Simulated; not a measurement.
# AgB: from a guess to a relaxed structure, part 3 of 3

The task: take a trial cell of AgB to zero force and stress.

DFT PBE, scalar-relativistic, plane waves, PAW.

## Step 4: Relaxation on the finer mesh

The end of the coarse run is made exact in the group found at a tolerance of 0.06 Å and reduced to its primitive cell.

Contents of input.yaml:

```yaml
crystal:
  lattice:
    - [2.8327228704, 0.0, 0.0]
    - [-1.4163614352, 2.4532099676, 0.0]
    - [0.0, 0.0, 4.278201899]
  atoms:
    - { symbol: Ag, position: [0.0, 0.0, 0.0] }
    - { symbol: B, position: [0.0, 0.0, 0.5] }
basis:
  ecutwfc: 420
kpoints:
  mp_grid: { grid: [24, 24, 14] }
hamiltonian:
  xc: pbe
scf:
  occupations: { method: gaussian, width: 0.1 }
output:
  forces: true
  stress: true
  eigenvalues: true
relax:
  adjacent_minimum: "off"
  f_tol: 0.01
  max_steps: 80
  cell: { stress_tol: 0.05 }
```

Command:

```sh
$ dft run input.yaml --threads 1 --pin off --max-ram 2048MiB --backend cpu --events-out ev --progress --plain --runs-dir out
```

Output:

```text
Warning: RAYON_NUM_THREADS=1 ignored (pool sized by the plan → 1); use --threads N
Engine: dft, aarch64-unknown-linux-gnu
Pseudopotentials: kind: paw
Pseudopotential: Ag, paw, valence charge 19, recommended cutoff 420 eV (normal), Ag.paw
Pseudopotential: B, paw, valence charge 3, recommended cutoff 420 eV (normal), B.paw
Functional definition: PBE
  parameter kappa = 0.804
  parameter beta = 0.06672455060314922
  exchange = pbe_x(kappa = kappa, mu = beta*pi^2/3)
  correlation = pbe_c(beta = beta)
Crystal: 2 atoms, lattice volume = 29.730 Å³
Basis set: ecut = 420 eV, 579 PW (Γ), exchange–correlation on 40×40×60 points (8 copies of the dense FFT grid, shifted against one another)
Bands: 15, of which v1, the nominal top of the filled ones, is band 11 counted from 1 (10 counted from 0)
Symmetry: 24 space group operations
Space group: P6/mmm (ITA 191), of the structure as read, at distance tolerance 3.1e-5 Å
k-points: 488 of 8064
Non-local potential: Ag, projectors of the file, l = 0: 3, l = 1: 2, l = 2: 2, l = 3: 1
Non-local potential: B, projectors of the file, l = 0: 2, l = 1: 2, l = 2: 1
PAW form: soft (Blöchl's): semilocal exchange-correlation on the pseudo side does not see the compensation charge
PAW one-centre angular grid: Ag, 590 points (default); XC on 64 Gauss nodes
PAW one-centre angular grid: B, 110 points (default); XC on 64 Gauss nodes
Initial density: superposition of atomic densities (neutral atoms: chi_scale 0, normalization atom), corrected by the library's trained network
Initial wavefunctions: pseudopotential atomic-orbital guess
Functional: x = pbe(κ = 0.804, μ = 0.2195149727645171), c = pbe(β = 0.06672455060314922)
SCF iter   1: F=—  HF=-7743.437946 eV  |F-HF|=—  |Δ(HF+E_count)|=         —  Δρ=8.42e-3  dr2=3.68e-2  ethr=1.77e-3  ⟨swp⟩=4.6  Hψ=32556  notcnv=0
preconditioner: auto → none  [metal: Δε(μ)=0.025 eV  Ē_g=10.003 eV  σ=0.100 eV  W_gap=0.14  n_scr=8 (ndim 8)  ℏωp=25.5 eV  f_vac=0.000  D(μ)=0.41/eV (n_scr^D=2)  sad-step TF]
SCF iter   2: F=—  HF=-7743.435253 eV  |F-HF|=—  |Δ(HF+E_count)|=   2.69e-3  Δρ=5.60e-3  dr2=1.92e-2  ethr=1.67e-4  ⟨swp⟩=1.0  Hψ=11224  notcnv=0
SCF iter   3: F=—  HF=-7743.431416 eV  |F-HF|=—  |Δ(HF+E_count)|=   3.84e-3  Δρ=1.62e-3  dr2=7.84e-4  ethr=8.74e-5  ⟨swp⟩=1.3  Hψ=7491  notcnv=0
SCF iter   4: F=—  HF=-7743.431254 eV  |F-HF|=—  |Δ(HF+E_count)|=   1.62e-4  Δρ=3.21e-4  dr2=1.33e-5  ethr=3.56e-6  ⟨swp⟩=2.1  Hψ=10285  notcnv=0
SCF iter   5: F=—  HF=-7743.431263 eV  |F-HF|=—  |Δ(HF+E_count)|=   9.92e-6  Δρ=3.88e-5  dr2=3.44e-7  ethr=6.06e-8  ⟨swp⟩=2.0  Hψ=12201  notcnv=0
SCF iter   6: F=-7743.431263 eV  HF=-7743.431263 eV  |F-HF|=8.88e-9  |Δ(HF+E_count)|=   9.07e-8  Δρ=8.23e-6  dr2=7.96e-9  ethr=4.55e-10  ⟨swp⟩=5.2  Hψ=31249  notcnv=0
SCF 1 converged in 6 iterations: F = -7743.431263 eV  dr2 = 7.96e-9
relax step   1: F+E_penalty+E_count = -7743.43126340 eV  Δ(F+E_penalty+E_count) = +0.000e0 eV  max|allowed force component| = 8.217e-33 eV/Å  Δτ_max = 0.0000 Å  P = -0.270 GPa  Ω = 29.730 Å³  (6 SCF iters, dr2 threshold 1.00e-7 eV, accepted)
Crystal: 2 atoms, lattice volume = 29.132 Å³
Initial density: handed on by an earlier stage of this run
Initial wavefunctions: those handed on with the density
iter 1 solved again at ethr=6.47e-6 eV; its pass at ethr=3.10e-3 eV (dr2=1.42e-3 eV) is discarded
SCF iter   1: F=—  HF=-7743.435620 eV  |F-HF|=—  |Δ(HF+E_count)|=         —  Δρ=1.54e-3  dr2=1.18e-3  ethr=6.47e-6  ⟨swp⟩=1.6  Hψ=42640  notcnv=0
preconditioner: auto → none  [metal: Δε(μ)=0.002 eV  Ē_g=10.189 eV  σ=0.100 eV  W_gap=0.01  n_scr=8 (ndim 8)  ℏωp=25.7 eV  f_vac=0.000  D(μ)=0.43/eV (n_scr^D=2)]
SCF iter   2: F=—  HF=-7743.435384 eV  |F-HF|=—  |Δ(HF+E_count)|=   2.36e-4  Δρ=5.51e-4  dr2=8.39e-5  ethr=5.37e-6  ⟨swp⟩=1.2  Hψ=7860  notcnv=0
SCF iter   3: F=—  HF=-7743.435362 eV  |F-HF|=—  |Δ(HF+E_count)|=   2.15e-5  Δρ=1.44e-4  dr2=4.40e-6  ethr=3.82e-7  ⟨swp⟩=1.5  Hψ=8332  notcnv=0
SCF iter   4: F=—  HF=-7743.435362 eV  |F-HF|=—  |Δ(HF+E_count)|=   3.24e-8  Δρ=4.51e-5  dr2=2.04e-7  ethr=2.00e-8  ⟨swp⟩=2.1  Hψ=10229  notcnv=0
iter 5 did not close the SCF: its close was put off for the readings that it lacked (scf_convergence_deferred on its scf_iter line)
SCF iter   5: F=-7743.435363 eV  HF=-7743.435363 eV  |F-HF|=4.39e-9  |Δ(HF+E_count)|=   8.37e-8  Δρ=7.06e-6  dr2=4.58e-9  ethr=9.26e-10  ⟨swp⟩=2.5  Hψ=13165  notcnv=0
SCF iter   6: F=-7743.435363 eV  HF=-7743.435363 eV  |F-HF|=1.82e-12  |Δ(HF+E_count)|=   4.95e-9  Δρ=5.58e-7  dr2=3.39e-11  ethr=2.08e-11  ⟨swp⟩=1.7  Hψ=21215  notcnv=0
SCF 2 converged in 6 iterations: F = -7743.435363 eV  dr2 = 3.39e-11
relax step   2: F+E_penalty+E_count = -7743.43536255 eV  Δ(F+E_penalty+E_count) = -4.099e-3 eV  max|allowed force component| = 2.671e-32 eV/Å  Δτ_max = 0.0000 Å  P = +0.939 GPa  Ω = 29.132 Å³  energy of the carried Pulay correction = +3.363e-4 eV  (6 SCF iters, dr2 threshold 2.00e-7 eV, accepted)
Crystal: 2 atoms, lattice volume = 29.458 Å³
Basis set: ecut = 420 eV, 591 PW (Γ), exchange–correlation on 40×40×60 points (8 copies of the dense FFT grid, shifted against one another)
iter 1 solved again at ethr=1.54e-5 eV; its pass at ethr=3.10e-3 eV (dr2=3.38e-3 eV) is discarded
SCF iter   1: F=—  HF=-7743.436478 eV  |F-HF|=—  |Δ(HF+E_count)|=         —  Δρ=2.67e-3  dr2=3.43e-3  ethr=1.54e-5  ⟨swp⟩=1.0  Hψ=41331  notcnv=0
preconditioner: auto → none  [metal: Δε(μ)=0.020 eV  Ē_g=10.141 eV  σ=0.100 eV  W_gap=0.11  n_scr=8 (ndim 8)  ℏωp=25.6 eV  f_vac=0.000  D(μ)=0.41/eV (n_scr^D=2)]
SCF iter   2: F=—  HF=-7743.435763 eV  |F-HF|=—  |Δ(HF+E_count)|=   7.15e-4  Δρ=7.20e-4  dr2=2.03e-4  ethr=1.54e-5  ⟨swp⟩=1.4  Hψ=8159  notcnv=0
SCF iter   3: F=—  HF=-7743.435710 eV  |F-HF|=—  |Δ(HF+E_count)|=   5.24e-5  Δρ=2.01e-4  dr2=1.05e-5  ethr=9.23e-7  ⟨swp⟩=1.5  Hψ=7765  notcnv=0
SCF iter   4: F=—  HF=-7743.435695 eV  |F-HF|=—  |Δ(HF+E_count)|=   1.53e-5  Δρ=5.58e-5  dr2=3.39e-7  ethr=4.79e-8  ⟨swp⟩=2.4  Hψ=10101  notcnv=0
iter 5 did not close the SCF: its close was put off for the readings that it lacked (scf_convergence_deferred on its scf_iter line)
SCF iter   5: F=-7743.435695 eV  HF=-7743.435695 eV  |F-HF|=4.90e-9  |Δ(HF+E_count)|=   5.72e-8  Δρ=6.39e-6  dr2=3.62e-9  ethr=1.54e-9  ⟨swp⟩=2.1  Hψ=12530  notcnv=0
SCF iter   6: F=-7743.435695 eV  HF=-7743.435695 eV  |F-HF|=3.09e-11  |Δ(HF+E_count)|=   5.78e-9  Δρ=6.10e-7  dr2=4.72e-11  ethr=1.65e-11  ⟨swp⟩=1.7  Hψ=20582  notcnv=0
the search or the solves at the SCF's close seem to have found levels that the self-consistency loop had missed (the run counts 1). By its estimate they hold under 1e-12 electrons; where the run keeps them, the occupations were computed again with them
SCF 3 converged in 6 iterations: F = -7743.435695 eV  dr2 = 4.72e-11
relax step   3: F+E_penalty+E_count = -7743.43569497 eV  Δ(F+E_penalty+E_count) = -3.324e-4 eV  max|allowed force component| = 2.605e-30 eV/Å  Δτ_max = 0.0000 Å  P = -0.485 GPa  Ω = 29.458 Å³  energy of the carried Pulay correction = +1.022e-4 eV  (6 SCF iters, dr2 threshold 2.00e-7 eV, accepted)
Crystal: 2 atoms, lattice volume = 29.354 Å³
iter 1 solved again at ethr=1.66e-6 eV; its pass at ethr=3.10e-3 eV (dr2=3.66e-4 eV) is discarded
SCF iter   1: F=—  HF=-7743.436139 eV  |F-HF|=—  |Δ(HF+E_count)|=         —  Δρ=9.50e-4  dr2=4.17e-4  ethr=1.66e-6  ⟨swp⟩=2.6  Hψ=40445  notcnv=0
preconditioner: auto → none  [metal: Δε(μ)=0.003 eV  Ē_g=10.131 eV  σ=0.100 eV  W_gap=0.01  n_scr=8 (ndim 8)  ℏωp=25.6 eV  f_vac=0.000  D(μ)=0.43/eV (n_scr^D=2)]
SCF iter   2: F=—  HF=-7743.436059 eV  |F-HF|=—  |Δ(HF+E_count)|=   8.00e-5  Δρ=2.60e-4  dr2=2.59e-5  ethr=1.66e-6  ⟨swp⟩=1.9  Hψ=9657  notcnv=0
SCF iter   3: F=—  HF=-7743.436041 eV  |F-HF|=—  |Δ(HF+E_count)|=   1.81e-5  Δρ=7.49e-5  dr2=1.51e-6  ethr=1.18e-7  ⟨swp⟩=1.6  Hψ=8167  notcnv=0
iter 4 did not close the SCF: its close was put off for the readings that it lacked (scf_convergence_deferred on its scf_iter line)
SCF iter   4: F=-7743.436041 eV  HF=-7743.436041 eV  |F-HF|=2.38e-9  |Δ(HF+E_count)|=   2.43e-7  Δρ=1.98e-5  dr2=4.21e-8  ethr=6.84e-9  ⟨swp⟩=2.4  Hψ=10212  notcnv=0
iter 5 did not close the SCF: its close was put off for the readings that it lacked (scf_convergence_deferred on its scf_iter line)
SCF iter   5: F=-7743.436041 eV  HF=-7743.436041 eV  |F-HF|=7.00e-10  |Δ(HF+E_count)|=   8.17e-9  Δρ=2.35e-6  dr2=4.54e-10  ethr=1.91e-10  ⟨swp⟩=2.2  Hψ=12436  notcnv=0
SCF iter   6: F=-7743.436041 eV  HF=-7743.436041 eV  |F-HF|=9.09e-13  |Δ(HF+E_count)|=  7.76e-10  Δρ=2.16e-7  dr2=8.99e-12  ethr=2.06e-12  ⟨swp⟩=1.0  Hψ=20597  notcnv=0
SCF 4 converged in 6 iterations: F = -7743.436041 eV  dr2 = 8.99e-12
relax step   4: F+E_penalty+E_count = -7743.43604071 eV  Δ(F+E_penalty+E_count) = -3.457e-4 eV  max|allowed force component| = 2.054e-32 eV/Å  Δτ_max = 0.0000 Å  P = -0.010 GPa  Ω = 29.354 Å³  energy of the carried Pulay correction = +1.790e-4 eV  (6 SCF iters, dr2 threshold 2.00e-7 eV, accepted)
Initial wavefunctions: pseudopotential atomic-orbital guess (no wavefunctions were taken with the density)
iter 1 solved again at ethr=1.95e-8 eV; its pass at ethr=3.10e-3 eV (dr2=4.29e-6 eV) is discarded
SCF iter   1: F=—  HF=-7743.435875 eV  |F-HF|=—  |Δ(HF+E_count)|=         —  Δρ=4.13e-5  dr2=7.80e-8  ethr=1.95e-8  ⟨swp⟩=3.0  Hψ=53565  notcnv=0
preconditioner: auto → none  [metal: Δε(μ)=0.008 eV  Ē_g=10.141 eV  σ=0.100 eV  W_gap=0.04  n_scr=8 (ndim 8)  ℏωp=25.6 eV  f_vac=0.000  D(μ)=0.42/eV (n_scr^D=2)]
SCF iter   2: F=—  HF=-7743.435869 eV  |F-HF|=—  |Δ(HF+E_count)|=   6.32e-6  Δρ=1.93e-5  dr2=1.56e-8  ethr=3.55e-10  ⟨swp⟩=2.1  Hψ=11183  notcnv=0
SCF iter   3: F=—  HF=-7743.435869 eV  |F-HF|=—  |Δ(HF+E_count)|=   7.80e-8  Δρ=4.08e-6  dr2=1.15e-9  ethr=7.08e-11  ⟨swp⟩=2.0  Hψ=10674  notcnv=0
SCF iter   4: F=—  HF=-7743.435869 eV  |F-HF|=—  |Δ(HF+E_count)|=   3.25e-9  Δρ=7.31e-7  dr2=3.82e-11  ethr=5.24e-12  ⟨swp⟩=2.0  Hψ=12015  notcnv=0
iter 5 did not close the SCF: its close was put off for the readings that it lacked (scf_convergence_deferred on its scf_iter line)
SCF iter   5: F=-7743.435869 eV  HF=-7743.435869 eV  |F-HF|=0.00e0  |Δ(HF+E_count)|=  1.25e-10  Δρ=1.02e-7  dr2=1.28e-12  ethr=1.00e-12  ⟨swp⟩=1.0  Hψ=7320  notcnv=0
SCF iter   6: F=-7743.435869 eV  HF=-7743.435869 eV  |F-HF|=9.09e-13  |Δ(HF+E_count)|=  9.09e-13  Δρ=1.09e-8  dr2=1.40e-14  ethr=1.00e-12  ⟨swp⟩=3.1  Hψ=25392  notcnv=0
SCF 5 converged in 6 iterations: F = -7743.435869 eV  dr2 = 1.40e-14
relax step   5: F+E_penalty+E_count = -7743.43586926 eV  Δ(F+E_penalty+E_count) = +1.714e-4 eV  max|allowed force component| = 4.109e-33 eV/Å  Δτ_max = 0.0000 Å  P = -0.014 GPa  Ω = 29.354 Å³  stress off target by 2.53e-2 GPa  SCF on the basis re-selected at this cell (its energy is not comparable with the rows above)  (6 SCF iters)
basis re-selected at this cell: Δ(F+E_penalty+E_count) = +1.714e-4 eV, ΔP = -0.004 GPa vs the last step (what re-selecting the basis moved, of the pressure what is left beyond the Pulay correction that the steps carried, after the strain that the cell walked since its last selection, with what the two solves' SCF thresholds leave and, on support functions, any second-order correction that the steps lacked; it is no measure of the basis error at this ecutwfc). This SCF's stress stands 2.53e-2 GPa from its target on what of the cell is left free (relax.cell.stress_tol is 5.00e-2 GPa) and its largest allowed force component is 4.11e-33 eV/Å (relax.f_tol is 1.00e-2 eV/Å): within both
SCF converged after 6 iterations
Free energy (F): -7743.435869 eV
Harris-Foulkes:  -7743.435869 eV  (|F-HF|=9.09e-13)
Internal energy: -7743.433750 eV  (E = F + TS)
E sigma→0 (E₀):  -7743.434810 eV
Entropy (-TS):   -0.002119 eV (-1.059 meV/atom)
Fermi energy:    12.226780 eV
--- Per-component energies (eV) ---
  E_band       = -326.101076
  E_kinetic    = 563.668515
  E_local      = -3122.137278  (includes V_loc(G=0)·N_el)
  E_nonlocal   = 92.658761
  E_hartree    = 1409.884473
  E_xc         = -214.200651
  E_vxc        = -269.427848  (∫ρ·V_xc dr)
  E_paw        = -3978.308095  (= ΣΔE_a)
  E_vpaw       = -410.632471  (= ΣTr[D̂ρ^β])
  E_aug_tail   = 0.000305  (compensation charges beyond the density's cutoff)
  E_ewald      = -2494.999780
  E_smearing   = -0.002119  (= −TS)
  E_closure    = -0.000000  (closes the sum)
  Σ components = -7743.435869   (vs F -7743.435869, Δ=0.00e0)
--- Forces (eV/Å), atoms counted from 1 ---
  atom   1  Ag     0.00000000     0.00000000     0.00000000
  atom   2  B      0.00000000     0.00000000     0.00000000
  max |Σ_I F_I| component: 8.22e-33 eV/Å
--- Stress (GPa, compression-positive) ---
       -0.008849       0.000000       0.000000
        0.000000      -0.008849       0.000000
        0.000000       0.000000      -0.025301
  P = ⅓ Tr σ = -0.0143 GPa (-0.143 kbar)
--- Band table (eV; the first three rows and the last of 488) ---
  k-point 0: bands = ["-80.7071", "-44.3170", "-43.9960", "-43.9960", "1.9999", "5.1528", "6.8765", "6.8765", "7.8549", "7.8549", "9.5774", "13.4314", "17.9807", "17.9807", "24.2689"]
  k-point 1: bands = ["-80.7071", "-44.3170", "-43.9960", "-43.9960", "2.0429", "5.1521", "6.8768", "6.8768", "7.8500", "7.8500", "9.2543", "13.8252", "18.0082", "18.0082", "24.2383"]
  k-point 2: bands = ["-80.7071", "-44.3170", "-43.9960", "-43.9960", "2.1709", "5.1500", "6.8774", "6.8774", "7.8362", "7.8362", "8.5297", "14.7604", "18.0861", "18.0861", "24.1381"]
  k-point 487: bands = ["-80.6876", "-44.2938", "-44.1170", "-44.1170", "6.0273", "6.2251", "6.2251", "6.9645", "6.9645", "8.8274", "12.6706", "12.6706", "14.1521", "17.1526", "17.1526"]
--- Relaxed structure (4 steps of the walk, 4 accepted, 1 SCFs on fresh bases) ---
  F+E_penalty+E_count = -7743.43586926 eV   max|allowed force component| = 4.109e-33 eV/Å   (the final SCF, on the basis selected at the relaxed cell)
  cell:  # Å, volume = 29.3538 Å³
    - [2.8036369128299485, 0.0, 0.0]
    - [-1.4018184564149743, 2.4280207894985133, 0.0]
    - [0.0, 0.0, 4.312107182226145]
  atoms:
    - { symbol: Ag, position: [-1.3049542921517494e-36, -2.2488848866055675e-36, 0.0] }
    - { symbol: B, position: [1.3049542921517494e-36, 2.2488848866055675e-36, 0.49999999999999994] }
```

Run time: 64 s. Hardware: 1 thread of Arm Neoverse V1, shared host; peak memory 0.48 GiB.

Relaxation path:

| step | energy from step 1 (eV/cell) | largest force component (eV/Å) | pressure (GPa) | volume (Å³) |
| --- | --- | --- | --- | --- |
| 1 | 0.0000 | 0.0000 | -0.27 | 29.73 |
| 2 | -0.0041 | 0.0000 | 0.94 | 29.13 |
| 3 | -0.0044 | 0.0000 | -0.48 | 29.46 |
| 4 | -0.0048 | 0.0000 | -0.01 | 29.35 |
| 5 | -0.0046 | 0.0000 | -0.01 | 29.35 |

Step 1 is the start. Step 5 repeats the geometry before it on a plane-wave basis chosen anew for that cell, so its energy need not be comparable with the rows above.

|  | before | after | change |
| --- | --- | --- | --- |
| a (Å) | 2.833 | 2.804 | -1.0 % |
| b (Å) | 2.833 | 2.804 | -1.0 % |
| c (Å) | 4.278 | 4.312 | +0.8 % |
| volume (Å³/atom) | 14.87 | 14.68 | -1.3 % |
| shortest distance (Å) | 2.139 | 2.156 | +0.8 % |
| space group (0.01 Å) | P6/mmm | P6/mmm | same |

Forces and stress were held to the start's 24 operations: a distortion of lower symmetry was not tested.

## Step 5: Changed: ecutwfc 33.1 Ry, occupations.method tetrahedron, width left out

Contents of input.yaml:

```yaml
crystal:
  lattice:
    - [2.8036369128, 0.0, 0.0]
    - [-1.4018184564, 2.4280207895, 0.0]
    - [0.0, 0.0, 4.3121071822]
  atoms:
    - { symbol: Ag, position: [0.0, 0.0, 0.0] }
    - { symbol: B, position: [0.0, 0.0, 0.5] }
basis:
  ecutwfc: "33.1 Ry"
kpoints:
  mp_grid: { grid: [24, 24, 14] }
hamiltonian:
  xc: pbe
scf:
  occupations: { method: tetrahedron }
output:
  forces: true
  eigenvalues: true
  stress: true
```

Command:

```sh
$ dft run input.yaml --threads 1 --pin off --max-ram 2048MiB --backend cpu --events-out ev --progress --plain --runs-dir out
```

Output, cut to the lines that bear on the results:

```text
Warning: output.forces, output.stress, relax.cell or npt_langevin: where a Kohn–Sham band that disperses or a degenerate level is filled in part under the method tetrahedron, the forces or the stress that this run publishes need not agree with its energy (scf.occupations.method in the [...]
Warning: RAYON_NUM_THREADS=1 ignored (pool sized by the plan → 1); use --threads N
[...]
Pseudopotentials: kind: paw
Pseudopotential: Ag, paw, valence charge 19, recommended cutoff 420 eV (normal), Ag.paw
Pseudopotential: B, paw, valence charge 3, recommended cutoff 420 eV (normal), B.paw
[...]
Entropy (-TS):   -0.000002 eV (-0.001 meV/atom)
Fermi energy:    12.227457 eV
[...]
--- Forces (eV/Å), atoms counted from 1 ---
  atom   1  Ag     0.00000000     0.00000000     0.00000000
  atom   2  B     -0.00000000    -0.00000000     0.00000000
[...]
--- Stress (GPa, compression-positive) ---
        0.073847       0.000000       0.000000
        0.000000       0.073847       0.000000
        0.000000       0.000000      -0.080035
  P = ⅓ Tr σ = 0.0226 GPa (0.226 kbar)
--- Band table (eV; the first three rows and the last of 488) ---
  k-point 0: bands = ["-80.7106", "-44.3177", "-43.9995", "-43.9995", "2.0024", "5.1515", "6.8734", "6.8734", "7.8541", "7.8541", "9.5803", "13.4322", "17.9850", "17.9850", "24.2712"]
[...]
```

It took 11 s on 1 thread of Arm Neoverse V1, shared host; peak memory 0.45 GiB.

```tsv
run	ending	energy change	pressure (GPa)	gap (eV)	force (eV/Å)	cycles	time
step 4	converged	0	0.0	0.00	0.00	-	64 s
variant	converged	-0.7 meV/atom (σ→0)	0.0	0.00	0.00	6	11 s
```

Changing the cutoff and smearing moves the energy by -0.7 meV/atom (σ→0 values). More than one kind of setting changed, and this run alone doesn't tell their shares apart.

## Step 6: Results

The summary covers parts 1 to 3. Changes of volume or cell count from the first structure of part 1.

```
                              quantity                                                                       value
symmetry at the end (tolerance 0.05 Å)                                                space group P6/mmm (No. 191)
                     conventional cell  a = 2.804 Å, b = 2.804 Å, c = 4.312 Å, α = 90.00°, β = 90.00°, γ = 120.00°
                                volume                                                               14.68 Å³/atom
              energy over the elements                                                               +1.52 eV/atom
                       gap on the mesh                                                                none (metal)
```

In words: The space group P6/mmm (No. 191) is kept, and the volume per atom grows by 3.5 % from the first guess. With a positive formation energy it can't be a ground state. No finished test with a distortion of lower symmetry is shown, so the end may be a saddle point.
